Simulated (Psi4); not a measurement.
**wB97M-V/def2-TZVPPD run of GaF (SMILES [F][Ga])**

What is the vertical ionisation energy of GaF at wB97M-V/def2-TZVPPD? 

Program for the calculation: Psi4 1.11.

1 further run of the same task is left out (it didn't finish).

### Step 1. Starting point

GaF has 2 atoms, charge 0, and is taken as a singlet. SMILES: `[F][Ga]`. Geometry: relaxed at PBE0-D4/def2-TZVP.

Bond lengths: F1–Ga2 1.787 Å.

### Step 2. The energy at wB97M-V/def2-TZVPPD

Input file calc.py:

```python
import psi4

psi4.set_memory('2200 MB')
psi4.set_num_threads(1)
psi4.set_output_file('fga.out', False)

m = psi4.geometry("""
F      0.000000     0.000000     0.006300
Ga     0.000000     0.000000     1.792850
symmetry c1
no_reorient
no_com
""")

options = {'basis': 'def2-TZVPPD', 'reference': 'rks', 'puream': True, 'e_convergence': 1e-09, 'd_convergence': 1e-08, 'scf_type': 'pk', 'dft_radial_points': 99, 'dft_spherical_points': 590}
psi4.set_options(options)

result, w = psi4.energy('wb97m-v', return_wfn=True)
print(f'wb97m-v energy: {result:.10f} Eh')
```

Started as:

```
$ python calc.py
```

fga.out:

```text
[...]
  Running in c1 symmetry.
[...]
  Nuclear repulsion =   82.639971888237099
[...]
  Multiplicity = 1
[...]
  Nalpha       = 20
  Nbeta        = 20
[...]
    Number of basis functions: 94
[...]
   @RKS iter   1: -2023.00468315485455   -2.43240e+00   3.32445e-02 ADIIS/DIIS
[...]
   @RKS iter  12: -2024.67631274409860   -1.09139e-11   5.02439e-09 DIIS
[...]
    Orbital Energies [Eh]
    ---------------------
    Doubly Occupied:
       1A   -373.138850     2A    -46.195929     3A    -40.835738
       4A    -40.835738     5A    -40.832987     6A    -24.838295
       7A     -5.675041     8A     -3.925248     9A     -3.925248
      10A     -3.917628    11A     -1.243613    12A     -0.952151
      13A     -0.952151    14A     -0.946941    15A     -0.946941
      16A     -0.942615    17A     -0.550097    18A     -0.482042
      19A     -0.482042    20A     -0.369565
[...]
  @RKS Final Energy: -2024.67631274409860
   => Energetics <=
    Nuclear Repulsion Energy =             82.6399718882370991
    One-Electron Energy =               -2988.9200381379814644
    Two-Electron Energy =                 948.9490772057113190
    DFT Exchange-Correlation Energy =     -67.5150221384410685
    Empirical Dispersion Energy =           0.0000000000000000
    VV10 Nonlocal Energy =                  0.1696984383755738
    Total Energy =                      -2024.6763127440985954
[...]
 Multipole Moments:
 ------------------------------------------------------------------------------------
     Multipole            Electronic (a.u.)      Nuclear  (a.u.)        Total (a.u.)
 ------------------------------------------------------------------------------------
 L = 1.  Multiply by 2.5417464519 to convert [e a0] to [Debye]
 Dipole X            :         -0.0000000            0.0000000           -0.0000000
 Dipole Y            :          0.0000000            0.0000000            0.0000000
 Dipole Z            :       -104.2096927          105.1350075            0.9253148
 Magnitude           :                                                    0.9253148
[...]
```

Standard output:

```text
wb97m-v energy: -2024.6763127441 Eh
```

It took 44 s on 1 thread of Intel Xeon at 2.50GHz (Skylake/Cascade Lake), shared host; peak memory 1.1 GiB.

### Step 3. The doublet cation at the same level

Input file run.py:

```python
import numpy as np
from ase.calculators.psi4 import Psi4
from ase import Atoms

atoms = Atoms(['F', 'Ga'], positions=[
    [0.000000, 0.000000, 0.006300],
    [0.000000, 0.000000, 1.792850],
])
calc = Psi4(atoms=atoms, method='wb97m-v', basis='def2-TZVPPD', memory='2200MB', num_threads=1, charge=1, multiplicity=2, label='psi4-calc', reference='uks')
calc.psi4.set_options({'puream': True, 'e_convergence': 1e-09, 'd_convergence': 1e-08, 'scf_type': 'pk', 'dft_radial_points': 99, 'dft_spherical_points': 590, 'maxiter': 100})
atoms.calc = calc

print(f'energy: {atoms.get_potential_energy():.6f} eV')
```

Started as:

```
$ python run.py
```

psi4-calc.dat:

```text
[...]
  Running in c1 symmetry.
[...]
  Nuclear repulsion =   82.639971888237099
[...]
  Multiplicity = 2
[...]
  Nalpha       = 20
  Nbeta        = 19
[...]
    Number of basis functions: 94
[...]
   @UKS iter   1: -2022.77366215523807   -2.20138e+00   3.23304e-02 DIIS/ADIIS
[...]
   @UKS iter  13: -2024.28824681864580   -1.72804e-11   6.17144e-09 DIIS
[...]
   @S^2 Observed:                7.564219790E-01
[...]
    Orbital Energies [Eh]
    ---------------------
    Alpha Occupied:
       1A   -373.495662     2A    -46.548669     3A    -41.188730
       4A    -41.188730     5A    -41.186282     6A    -25.151493
       7A     -6.029458     8A     -4.279512     9A     -4.279512
      10A     -4.271855    11A     -1.545052    12A     -1.305117
      13A     -1.305116    14A     -1.299862    15A     -1.299862
      16A     -1.294330    17A     -0.857975    18A     -0.769497
      19A     -0.769497    20A     -0.697110
    Alpha Virtual:
      21A     -0.246904    22A     -0.246904    23A     -0.161619
      24A     -0.116982    25A     -0.062229    26A     -0.062229
[...]
  @UKS Final Energy: -2024.28824681864580
   => Energetics <=
    Nuclear Repulsion Energy =             82.6399718882370991
    One-Electron Energy =               -2975.5157920233473305
    Two-Electron Energy =                 935.7952479835090571
    DFT Exchange-Correlation Energy =     -67.3747047890587680
    Empirical Dispersion Energy =           0.0000000000000000
    VV10 Nonlocal Energy =                  0.1670301220140103
    Total Energy =                      -2024.2882468186460301
[...]
 Multipole Moments:
 ------------------------------------------------------------------------------------
     Multipole            Electronic (a.u.)      Nuclear  (a.u.)        Total (a.u.)
 ------------------------------------------------------------------------------------
 L = 1.  Multiply by 2.5417464519 to convert [e a0] to [Debye]
 Dipole X            :         -0.0000000            0.0000000           -0.0000000
 Dipole Y            :         -0.0000000            0.0000000           -0.0000000
 Dipole Z            :          2.7226092           -1.2049111            1.5176981
 Magnitude           :                                                    1.5176981
[...]
```

On the terminal:

```text
energy: -55083.688909 eV
```

It took 57 s on 1 thread of Intel Xeon at 2.50GHz (Skylake/Cascade Lake), shared host; peak memory 1.2 GiB.

### Step 4. Outcome

Level: wB97M-V/def2-TZVPPD.

| quantity | value |
| --- | --- |
| singlet GaF: total energy | -2024.67631 Eh |
| singlet GaF: dipole moment | 2.35 D |
| singlet GaF: HOMO energy | -10.06 eV |
| singlet GaF: LUMO energy | 0.30 eV |
| singlet GaF: HOMO–LUMO gap | 10.35 eV |
| doublet cation: total energy | -2024.28825 Eh |
| doublet cation: HOMO energy (highest over α and β) | -18.97 eV |
| doublet cation: LUMO energy (lowest over α and β) | -11.25 eV |
| doublet cation: ⟨S²⟩ | 0.756 |
| vertical ionisation energy (to the doublet cation) | 10.560 eV |

**Reading.** Removing an electron at fixed nuclei costs 10.56 eV (244 kcal/mol). −ε(HOMO) before ionisation, 10.06 eV, is 0.50 eV below this ionisation energy.
